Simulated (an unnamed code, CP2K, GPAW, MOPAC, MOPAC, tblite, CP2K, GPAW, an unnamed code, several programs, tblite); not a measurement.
# What cheap methods get right for BiB2As

How much accuracy does each second buy? BiB2As is computed with 10 methods, from the cheapest up to r2SCAN.

Computed with MOPAC, tblite, CP2K, GPAW, the unnamed code (versions at each run) (no spin polarisation, static lattice; gaps from single points on the cell relaxed beforehand with r²SCAN, unless a step's input says otherwise).

## Step 1: The starting structure

It takes space group R3m (No. 160, trigonal). Conventional cell: a = 3.636 Å, b = 3.636 Å, c = 17.888 Å, α = 90.00°, β = 90.00°, γ = 120.00°. As (site symmetry 3m) is surrounded by 4 B at 2.04 to 2.20 Å. Bi (site symmetry 3m) has 4 B at 2.28 to 2.39 Å as nearest neighbours. Around B (site symmetry 3m) lie 3 As at 2.20 Å and 1 Bi at 2.39 Å. Around B (site symmetry 3m) lie 1 As at 2.04 Å and 3 Bi at 2.28 Å.

Structure file:

```cif
data_structure
_symmetry_space_group_name_H-M 'R3m:H'
_symmetry_Int_Tables_number 160
_cell_length_a 3.6355
_cell_length_b 3.6355
_cell_length_c 17.8882
_cell_angle_alpha 90.000
_cell_angle_beta 90.000
_cell_angle_gamma 120.000
_cell_volume 204.75
loop_
_atom_site_label
_atom_site_type_symbol
_atom_site_symmetry_multiplicity
_atom_site_Wyckoff_symbol
_atom_site_fract_x
_atom_site_fract_y
_atom_site_fract_z
_atom_site_occupancy
As1 As 3 a 0.66667 0.33333 0.33142 1
Bi1 Bi 3 a 0.33333 0.66667 0.16745 1
B1 B 3 a 0.33333 0.66667 0.03400 1
B2 B 3 a 0.66667 0.33333 0.21713 1
```

The structure type (ordered alloy on zincblende lattice) is imposed and need not be the compound's stable one.

## Step 2: PM6 (semi-empirical, MOPAC 23.2.5)

The gap of PM6 and PM7 is a difference of Hartree-Fock-like orbital energies, with no screening; it often comes out too large, and it hangs on the parameters.

Input file run.mop:

```
PM6 1SCF GRADIENTS AUX(PRECISION=6) THREADS=1
crystal as a cluster of 3x3x1 conventional cells

As 1.817752 1 1.049480 1 -11.891235 1
Bi 1.817752 1 1.049480 1 -2.995297 1
B 1.817752 1 1.049480 1 -0.608254 1
B 1.817752 1 1.049480 1 -9.846873 1
As 0.000000 1 4.197918 1 -11.891235 1
Bi -0.000000 1 4.197918 1 -2.995297 1
B -0.000000 1 4.197918 1 -0.608254 1
B -0.000000 1 4.197918 1 -9.846873 1
As -0.000000 1 2.098959 1 -5.928491 1
Bi 0.000000 1 2.098959 1 -14.920784 1
B -0.000000 1 2.098959 1 -12.533741 1
B 0.000000 1 2.098959 1 -3.884130 1
As 0.000000 1 -0.000000 1 -17.853978 1
Bi -0.000000 1 -0.000000 1 -8.958040 1
B 0.000000 1 -0.000000 1 -6.570998 1
B 0.000000 1 -0.000000 1 -15.809617 1
As -1.817752 1 7.346357 1 -11.891235 1
Bi -1.817752 1 7.346357 1 -2.995297 1
B -1.817752 1 7.346357 1 -0.608254 1
B -1.817752 1 7.346357 1 -9.846873 1
As -1.817752 1 5.247398 1 -5.928491 1
Bi -1.817752 1 5.247398 1 -14.920784 1
B -1.817752 1 5.247398 1 -12.533741 1
B -1.817752 1 5.247398 1 -3.884130 1
As -1.817752 1 3.148439 1 -17.853978 1
Bi -1.817752 1 3.148439 1 -8.958040 1
B -1.817752 1 3.148439 1 -6.570998 1
B -1.817752 1 3.148439 1 -15.809617 1
As -3.635504 1 8.395837 1 -5.928491 1
Bi -3.635504 1 8.395837 1 -14.920784 1
B -3.635504 1 8.395837 1 -12.533741 1
B -3.635504 1 8.395837 1 -3.884130 1
As -3.635504 1 6.296877 1 -17.853978 1
Bi -3.635504 1 6.296877 1 -8.958040 1
B -3.635504 1 6.296877 1 -6.570998 1
B -3.635504 1 6.296877 1 -15.809617 1
As 5.453256 1 1.049480 1 -11.891235 1
Bi 5.453256 1 1.049480 1 -2.995297 1
B 5.453256 1 1.049480 1 -0.608254 1
B 5.453256 1 1.049480 1 -9.846873 1
As 3.635504 1 4.197918 1 -11.891235 1
Bi 3.635504 1 4.197918 1 -2.995297 1
B 3.635504 1 4.197918 1 -0.608254 1
B 3.635504 1 4.197918 1 -9.846873 1
As 3.635504 1 2.098959 1 -5.928491 1
Bi 3.635504 1 2.098959 1 -14.920784 1
B 3.635504 1 2.098959 1 -12.533741 1
B 3.635504 1 2.098959 1 -3.884130 1
As 3.635504 1 -0.000000 1 -17.853978 1
Bi 3.635504 1 -0.000000 1 -8.958040 1
B 3.635504 1 -0.000000 1 -6.570998 1
B 3.635504 1 -0.000000 1 -15.809617 1
As 1.817752 1 7.346357 1 -11.891235 1
Bi 1.817752 1 7.346357 1 -2.995297 1
B 1.817752 1 7.346357 1 -0.608254 1
B 1.817752 1 7.346357 1 -9.846873 1
As 1.817752 1 5.247398 1 -5.928491 1
Bi 1.817752 1 5.247398 1 -14.920784 1
B 1.817752 1 5.247398 1 -12.533741 1
B 1.817752 1 5.247398 1 -3.884130 1
As 1.817752 1 3.148439 1 -17.853978 1
Bi 1.817752 1 3.148439 1 -8.958040 1
B 1.817752 1 3.148439 1 -6.570998 1
B 1.817752 1 3.148439 1 -15.809617 1
As -0.000000 1 8.395837 1 -5.928491 1
Bi -0.000000 1 8.395837 1 -14.920784 1
B -0.000000 1 8.395837 1 -12.533741 1
B -0.000000 1 8.395837 1 -3.884130 1
As 0.000000 1 6.296877 1 -17.853978 1
Bi 0.000000 1 6.296877 1 -8.958040 1
B 0.000000 1 6.296877 1 -6.570998 1
B 0.000000 1 6.296877 1 -15.809617 1
As 9.088760 1 1.049480 1 -11.891235 1
Bi 9.088760 1 1.049480 1 -2.995297 1
B 9.088760 1 1.049480 1 -0.608254 1
B 9.088760 1 1.049480 1 -9.846873 1
As 7.271008 1 4.197918 1 -11.891235 1
Bi 7.271008 1 4.197918 1 -2.995297 1
B 7.271008 1 4.197918 1 -0.608254 1
B 7.271008 1 4.197918 1 -9.846873 1
As 7.271008 1 2.098959 1 -5.928491 1
Bi 7.271008 1 2.098959 1 -14.920784 1
B 7.271008 1 2.098959 1 -12.533741 1
B 7.271008 1 2.098959 1 -3.884130 1
As 7.271008 1 -0.000000 1 -17.853978 1
Bi 7.271008 1 -0.000000 1 -8.958040 1
B 7.271008 1 -0.000000 1 -6.570998 1
B 7.271008 1 -0.000000 1 -15.809617 1
As 5.453256 1 7.346357 1 -11.891235 1
Bi 5.453256 1 7.346357 1 -2.995297 1
B 5.453256 1 7.346357 1 -0.608254 1
B 5.453256 1 7.346357 1 -9.846873 1
As 5.453256 1 5.247398 1 -5.928491 1
Bi 5.453256 1 5.247398 1 -14.920784 1
B 5.453256 1 5.247398 1 -12.533741 1
B 5.453256 1 5.247398 1 -3.884130 1
As 5.453256 1 3.148439 1 -17.853978 1
Bi 5.453256 1 3.148439 1 -8.958040 1
B 5.453256 1 3.148439 1 -6.570998 1
B 5.453256 1 3.148439 1 -15.809617 1
As 3.635504 1 8.395837 1 -5.928491 1
Bi 3.635504 1 8.395837 1 -14.920784 1
B 3.635504 1 8.395837 1 -12.533741 1
B 3.635504 1 8.395837 1 -3.884130 1
As 3.635504 1 6.296877 1 -17.853978 1
Bi 3.635504 1 6.296877 1 -8.958040 1
B 3.635504 1 6.296877 1 -6.570998 1
B 3.635504 1 6.296877 1 -15.809617 1
Tv -5.453256 1 9.445316 1 -0.000000 1
Tv 10.906512 1 0.000000 1 0.000000 1
Tv 0.000000 1 -0.000000 1 -17.888230 1
```

Command:

```
mopac run.mop
```

The program printed:

```text
be used
 *  1SCF       - DO 1 SCF AND THEN STOP
 *  THREADS=1  - MULTI-THREADING NOT USED
 *  T=         - A TIME OF 172800.0 SECONDS REQUESTED
 *  DUMP=N     - RESTART FILE WRITTEN EVERY 7200.0 SECONDS REQUESTED
 *  AUX        - OUTPUT AUXILIARY INFORMATION
 *  GRADIENTS  - ALL GRADIENTS TO BE PRINTED
 *******************************************************************************
PM6 1SCF GRADIENTS AUX(PRECISION=6) THREADS=1
 crystal as a cluster of 3x3x1 conventional cells

   ATOM   CHEMICAL          X               Y               Z
  NUMBER   SYMBOL      (ANGSTROMS)     (ANGSTROMS)     (ANGSTROMS)

     1      As          1.81775200  *   1.04948000  * -11.89123500  *
     2      Bi          1.81775200  *   1.04948000  *  -2.99529700  *
     3       B          1.81775200  *   1.04948000  *  -0.60825400  *
[... 107 lines of this table left out ...]
   111      Tv          0.00000000  *  -0.00000000  * -17.88823000  *

                   THE SYSTEM IS A SOLID

                UNIT CELL TRANSLATION VECTORS

              X                Y              Z
    T1 =    -5.4532560      9.4453160     -0.0000000
    T2 =    10.9065120      0.0000000      0.0000000
    T3 =     0.0000000     -0.0000000    -17.8882300

          CARTESIAN COORDINATES

    NO.       ATOM           X           Y           Z

     1        As          1.8178      1.0495    -11.8912
     2        Bi          1.8178      1.0495     -2.9953
     3         B          1.8178      1.0495     -0.6083
[... 104 lines of this table left out ...]
   108         B          3.6355      6.2969    -15.8096

 General Reference for PM6:
 "Optimization of Parameters for Semiempirical Methods V: Modification of NDDO Approximations
 and Application to 70 Elements", J. J. P. Stewart, J. Mol. Mod., 13, 1173-1213 (2007)

           Empirical Formula: As27 Bi27 B54  =   108 atoms

      RHF CALCULATION, NO. OF DOUBLY OCCUPIED LEVELS = 216

                   THE SYSTEM IS A SOLID

                UNIT CELL TRANSLATION VECTORS

              X                Y              Z
    T1 =    -5.4532560      9.4453160     -0.0000000
    T2 =    10.9065120      0.0000000      0.0000000
    T3 =     0.0000000     -0.0000000    -17.8882300

 -------------------------------------------------------------------------------
 PM6 1SCF GRADIENTS AUX(PRECISION=6) THREADS=1
 crystal as a cluster of 3x3x1 conventional cells

     1SCF WAS SPECIFIED, SO BFGS WAS NOT USED
     SCF FIELD WAS ACHIEVED

                              PM6 CALCULATION
                                                       MOPAC v23.2.5 Linux

          FINAL HEAT OF FORMATION =      18360.48987 KCAL/MOL =   76820.28961 KJ/MOL

          Calculated Heat of Formation is very large, re-run using keyword 'CHECK'

          H.o.F. per unit cell    =        680.01814 KCAL, for 27 unit cells, unit cell = As1 Bi1 B2

          GRADIENT NORM           =       5937.67608          =       571.35317 PER ATOM
          IONIZATION POTENTIAL    =          4.655509 EV
          HOMO LUMO ENERGIES (EV) =         -4.656 -2.027
          NO. OF FILLED LEVELS    =        216
          MOLECULAR WEIGHT        =       8249.0940         POINT GROUP:  C1

          VOLUME OF UNIT CELL     =       1842.764 CUBIC ANGSTROMS

          DENSITY                 =          7.433 GRAMS/CC
                              A   =         10.907 ANGSTROMS
                              B   =         10.907 ANGSTROMS
                              C   =         17.888 ANGSTROMS
                            ALPHA =         90.000 DEGREES
                            BETA  =         90.000 DEGREES
                            GAMMA =        120.000 DEGREES

[... 24 lines left out ...]
       FINAL  POINT  AND  DERIVATIVES
[... 98 lines left out ...]
     97         33 As    CARTESIAN X    -3.635504      0.096813  KCAL/ANGSTROM
     98         33 As    CARTESIAN Y     6.296877      0.104074  KCAL/ANGSTROM
     99         33 As    CARTESIAN Z   -17.853978    148.777802  KCAL/ANGSTROM
    100         34 Bi    CARTESIAN X    -3.635504      0.140716  KCAL/ANGSTROM
    101         34 Bi    CARTESIAN Y     6.296877      0.078929  KCAL/ANGSTROM
    102         34 Bi    CARTESIAN Z    -8.958040    -38.580269  KCAL/ANGSTROM
    103         35  B    CARTESIAN X    -3.635504     -0.001522  KCAL/ANGSTROM
    104         35  B    CARTESIAN Y     6.296877     -0.156922  KCAL/ANGSTROM
    105         35  B    CARTESIAN Z    -6.570998    143.504140  KCAL/ANGSTROM
    106         36  B    CARTESIAN X    -3.635504      0.163592  KCAL/ANGSTROM
    107         36  B    CARTESIAN Y     6.296877     -0.139176  KCAL/ANGSTROM
    108         36  B    CARTESIAN Z   -15.809617   -253.662863  KCAL/ANGSTROM
    109         37 As    CARTESIAN X     5.453256      0.018114  KCAL/ANGSTROM
    110         37 As    CARTESIAN Y     1.049480     -0.094468  KCAL/ANGSTROM
    111         37 As    CARTESIAN Z   -11.891235    148.709411  KCAL/ANGSTROM
    112         38 Bi    CARTESIAN X     5.453256     -0.048243  KCAL/ANGSTROM
    113         38 Bi    CARTESIAN Y     1.049480      0.024318  KCAL/ANGSTROM
    114         38 Bi    CARTESIAN Z    -2.995297    -38.570440  KCAL/ANGSTROM
    115         39  B    CARTESIAN X     5.453256      0.144866  KCAL/ANGSTROM
    116         39  B    CARTESIAN Y     1.049480     -0.227809  KCAL/ANGSTROM
    117         39  B    CARTESIAN Z    -0.608254    143.510458  KCAL/ANGSTROM
    118         40  B    CARTESIAN X     5.453256      0.148227  KCAL/ANGSTROM
    119         40  B    CARTESIAN Y     1.049480     -0.148663  KCAL/ANGSTROM
    120         40  B    CARTESIAN Z    -9.846873   -253.577851  KCAL/ANGSTROM
    121         41 As    CARTESIAN X     3.635504     -0.005607  KCAL/ANGSTROM
    122         41 As    CARTESIAN Y     4.197918      0.058328  KCAL/ANGSTROM
    123         41 As    CARTESIAN Z   -11.891235    148.799333  KCAL/ANGSTROM
    124         42 Bi    CARTESIAN X     3.635504      0.053417  KCAL/ANGSTROM
    125         42 Bi    CARTESIAN Y   
[...]
  82      Bi          7.27100800  *   2.09895900  * -14.92078400  *
    83       B          7.27100800  *   2.09895900  * -12.53374100  *
    84       B          7.27100800  *   2.09895900  *  -3.88413000  *
[... 26 lines of this table left out ...]
   111      Tv          0.00000000  *  -0.00000000  * -17.88823000  *

                             CARTESIAN COORDINATES

   1   As        1.817752000     1.049480000   -11.891235000
   2   Bi        1.817752000     1.049480000    -2.995297000
   3    B        1.817752000     1.049480000    -0.608254000
[... 104 lines of this table left out ...]
 108    B        3.635504000     6.296877000   -15.809617000

           Empirical Formula: As27 Bi27 B54  =   108 atoms

                  EIGENVALUES
 -25.61548 -25.61519 -25.61460 -25.61330 -25.61131 -25.61088 -25.40110 -25.40018
 -25.39902 -25.39887 -25.39810 -25.39794 -24.99582 -24.99473 -24.99353 -24.99240
 -24.99030 -24.98999 -22.95056 -22.95053 -21.86719 -21.01566 -20.42412 -20.42322
[... 67 lines of this table left out ...]
  55.21475  55.21532  55.21582  55.21602  55.21738  55.21817  55.67082

              NET ATOMIC CHARGES AND DIPOLE CONTRIBUTIONS

  ATOM NO.   TYPE          CHARGE      No. of ELECS.   s-Pop       p-Pop       d-Pop
    1         As           0.600144        4.3999     1.54898     2.84180     0.00908
    2         Bi           0.779688        4.2203     1.49113     2.72918
    3          B          -0.516155        3.5162     1.13791     2.37825
[... 104 lines of this table left out ...]
  108          B          -0.862905        3.8629     0.94612     2.91679

          ATOMIC ORBITAL ELECTRON POPULATIONS

     Atom    s        px        py        pz      x^2-y^2     xz        z^2       yz        xy
    1 As   1.54898   0.98544   0.98487   0.87149   0.00114   0.00236   0.00207   0.00236   0.00114
    2 Bi   1.49113   0.89602   0.89584   0.93732
    3  B   1.13791   0.81297   0.81403   0.75124
[... 104 lines of this table left out ...]
  108  B   0.94612   1.04346   1.04401   0.82932

 **********************
 *                    *
 * JOB ENDED NORMALLY *
 *                    *
 **********************

 TOTAL JOB TIME:            65.61 SECONDS

 == MOPAC DONE ==
```

It took 66 s on 1 thread of Arm Neoverse V2, shared host; peak memory 0.073 GiB.

Gap 2.63 eV. The 108 atoms of the cluster fold only a few k-points onto the zone centre, so gap and energy may not be converged in the cluster's size. The state is unphysical (a heat of formation of +170 kcal/mol an atom), so these numbers say nothing of the crystal.

## Step 3: PM7 (semi-empirical, MOPAC 23.2.5)

Input file run.mop:

```
PM7 1SCF GRADIENTS AUX(PRECISION=6) THREADS=1
crystal as a cluster of 3x3x1 conventional cells

As 1.817752 1 1.049480 1 -11.891235 1
Bi 1.817752 1 1.049480 1 -2.995297 1
B 1.817752 1 1.049480 1 -0.608254 1
B 1.817752 1 1.049480 1 -9.846873 1
As 0.000000 1 4.197918 1 -11.891235 1
Bi -0.000000 1 4.197918 1 -2.995297 1
B -0.000000 1 4.197918 1 -0.608254 1
B -0.000000 1 4.197918 1 -9.846873 1
As -0.000000 1 2.098959 1 -5.928491 1
Bi 0.000000 1 2.098959 1 -14.920784 1
B -0.000000 1 2.098959 1 -12.533741 1
B 0.000000 1 2.098959 1 -3.884130 1
As 0.000000 1 -0.000000 1 -17.853978 1
Bi -0.000000 1 -0.000000 1 -8.958040 1
B 0.000000 1 -0.000000 1 -6.570998 1
B 0.000000 1 -0.000000 1 -15.809617 1
As -1.817752 1 7.346357 1 -11.891235 1
Bi -1.817752 1 7.346357 1 -2.995297 1
B -1.817752 1 7.346357 1 -0.608254 1
B -1.817752 1 7.346357 1 -9.846873 1
As -1.817752 1 5.247398 1 -5.928491 1
Bi -1.817752 1 5.247398 1 -14.920784 1
B -1.817752 1 5.247398 1 -12.533741 1
B -1.817752 1 5.247398 1 -3.884130 1
As -1.817752 1 3.148439 1 -17.853978 1
Bi -1.817752 1 3.148439 1 -8.958040 1
B -1.817752 1 3.148439 1 -6.570998 1
B -1.817752 1 3.148439 1 -15.809617 1
As -3.635504 1 8.395837 1 -5.928491 1
Bi -3.635504 1 8.395837 1 -14.920784 1
B -3.635504 1 8.395837 1 -12.533741 1
B -3.635504 1 8.395837 1 -3.884130 1
As -3.635504 1 6.296877 1 -17.853978 1
Bi -3.635504 1 6.296877 1 -8.958040 1
B -3.635504 1 6.296877 1 -6.570998 1
B -3.635504 1 6.296877 1 -15.809617 1
As 5.453256 1 1.049480 1 -11.891235 1
Bi 5.453256 1 1.049480 1 -2.995297 1
B 5.453256 1 1.049480 1 -0.608254 1
B 5.453256 1 1.049480 1 -9.846873 1
As 3.635504 1 4.197918 1 -11.891235 1
Bi 3.635504 1 4.197918 1 -2.995297 1
B 3.635504 1 4.197918 1 -0.608254 1
B 3.635504 1 4.197918 1 -9.846873 1
As 3.635504 1 2.098959 1 -5.928491 1
Bi 3.635504 1 2.098959 1 -14.920784 1
B 3.635504 1 2.098959 1 -12.533741 1
B 3.635504 1 2.098959 1 -3.884130 1
As 3.635504 1 -0.000000 1 -17.853978 1
Bi 3.635504 1 -0.000000 1 -8.958040 1
B 3.635504 1 -0.000000 1 -6.570998 1
B 3.635504 1 -0.000000 1 -15.809617 1
As 1.817752 1 7.346357 1 -11.891235 1
Bi 1.817752 1 7.346357 1 -2.995297 1
B 1.817752 1 7.346357 1 -0.608254 1
B 1.817752 1 7.346357 1 -9.846873 1
As 1.817752 1 5.247398 1 -5.928491 1
Bi 1.817752 1 5.247398 1 -14.920784 1
B 1.817752 1 5.247398 1 -12.533741 1
B 1.817752 1 5.247398 1 -3.884130 1
As 1.817752 1 3.148439 1 -17.853978 1
Bi 1.817752 1 3.148439 1 -8.958040 1
B 1.817752 1 3.148439 1 -6.570998 1
B 1.817752 1 3.148439 1 -15.809617 1
As -0.000000 1 8.395837 1 -5.928491 1
Bi -0.000000 1 8.395837 1 -14.920784 1
B -0.000000 1 8.395837 1 -12.533741 1
B -0.000000 1 8.395837 1 -3.884130 1
As 0.000000 1 6.296877 1 -17.853978 1
Bi 0.000000 1 6.296877 1 -8.958040 1
B 0.000000 1 6.296877 1 -6.570998 1
B 0.000000 1 6.296877 1 -15.809617 1
As 9.088760 1 1.049480 1 -11.891235 1
Bi 9.088760 1 1.049480 1 -2.995297 1
B 9.088760 1 1.049480 1 -0.608254 1
B 9.088760 1 1.049480 1 -9.846873 1
As 7.271008 1 4.197918 1 -11.891235 1
Bi 7.271008 1 4.197918 1 -2.995297 1
B 7.271008 1 4.197918 1 -0.608254 1
B 7.271008 1 4.197918 1 -9.846873 1
As 7.271008 1 2.098959 1 -5.928491 1
Bi 7.271008 1 2.098959 1 -14.920784 1
B 7.271008 1 2.098959 1 -12.533741 1
B 7.271008 1 2.098959 1 -3.884130 1
As 7.271008 1 -0.000000 1 -17.853978 1
Bi 7.271008 1 -0.000000 1 -8.958040 1
B 7.271008 1 -0.000000 1 -6.570998 1
B 7.271008 1 -0.000000 1 -15.809617 1
As 5.453256 1 7.346357 1 -11.891235 1
Bi 5.453256 1 7.346357 1 -2.995297 1
B 5.453256 1 7.346357 1 -0.608254 1
B 5.453256 1 7.346357 1 -9.846873 1
As 5.453256 1 5.247398 1 -5.928491 1
Bi 5.453256 1 5.247398 1 -14.920784 1
B 5.453256 1 5.247398 1 -12.533741 1
B 5.453256 1 5.247398 1 -3.884130 1
As 5.453256 1 3.148439 1 -17.853978 1
Bi 5.453256 1 3.148439 1 -8.958040 1
B 5.453256 1 3.148439 1 -6.570998 1
B 5.453256 1 3.148439 1 -15.809617 1
As 3.635504 1 8.395837 1 -5.928491 1
Bi 3.635504 1 8.395837 1 -14.920784 1
B 3.635504 1 8.395837 1 -12.533741 1
B 3.635504 1 8.395837 1 -3.884130 1
As 3.635504 1 6.296877 1 -17.853978 1
Bi 3.635504 1 6.296877 1 -8.958040 1
B 3.635504 1 6.296877 1 -6.570998 1
B 3.635504 1 6.296877 1 -15.809617 1
Tv -5.453256 1 9.445316 1 -0.000000 1
Tv 10.906512 1 0.000000 1 0.000000 1
Tv 0.000000 1 -0.000000 1 -17.888230 1
```

Command:

```
mopac run.mop
```

The program printed, shortened:

```text
[...]
           Empirical Formula: As27 Bi27 B54  =   108 atoms
[...]
     SCF FIELD WAS ACHIEVED
[...]
                                                       MOPAC v23.2.5 Linux
          FINAL HEAT OF FORMATION =       2290.83689 KCAL/MOL =    9584.86155 KJ/MOL
          H.o.F. per unit cell    =         84.84581 KCAL, for 27 unit cells, unit cell = As1 Bi1 B2
          GRADIENT NORM           =       1524.79852          =       146.72381 PER ATOM
          IONIZATION POTENTIAL    =          7.795289 EV
          HOMO LUMO ENERGIES (EV) =         -7.795 -2.702
          NO. OF FILLED LEVELS    =        216
          MOLECULAR WEIGHT        =       8249.0940         POINT GROUP:  C1
          VOLUME OF UNIT CELL     =       1842.764 CUBIC ANGSTROMS
          DENSITY                 =          7.433 GRAMS/CC
                              A   =         10.907 ANGSTROMS
                              B   =         10.907 ANGSTROMS
                              C   =         17.888 ANGSTROMS
[...]
              NET ATOMIC CHARGES AND DIPOLE CONTRIBUTIONS
  ATOM NO.   TYPE          CHARGE      No. of ELECS.   s-Pop       p-Pop       d-Pop
    1         As           0.682418        4.3176     1.32266     2.86997     0.12495
    2         Bi           0.438106        4.5619     1.78655     2.75732     0.01803
    3          B          -0.606264        3.6063     0.41719     3.18908
    4          B          -0.514146        3.5141     0.40445     3.10970
    5         As           0.682469        4.3175     1.32269     2.86988     0.12496
    6         Bi           0.438052        4.5619     1.78655     2.75737     0.01803
    7          B          -0.606048        3.6060     0.41723     3.18882
    8          B          -0.514128        3.5141     0.40445     3.10968
    9         As           0.682440        4.3176     1.32270     2.86989     0.12497
   10         Bi           0.438071        4.5619     1.78655     2.75735     0.01803
   11          B          -0.606055        3.6061     0.41723     3.18883
   12          B          -0.514177        3.5142     0.40444     3.10973
[...]
 * JOB ENDED NORMALLY *
[...]
```

Wall time 35 s (1 thread of Arm Neoverse V2, shared host); peak memory 0.12 GiB.

Gap 5.09 eV. The 108 atoms of the cluster fold only a few k-points onto the zone centre, so gap and energy may not be converged in the cluster's size. The energy is far off (a heat of formation of +21 kcal/mol an atom): the parameters don't suit this compound.

Further single points at scaled volumes (the reference cell, shape and fractional coordinates held; logs not shown):

```tsv
volume (Å³/atom)	energy (meV/atom, from the lowest)
15.02	882.8
16.04	479.1
17.06	220.6
18.09	69.8
19.11	0.0
```

The lowest point lies at the end of the range, so no fit is made.

(Part 1 of 2 ends here.)
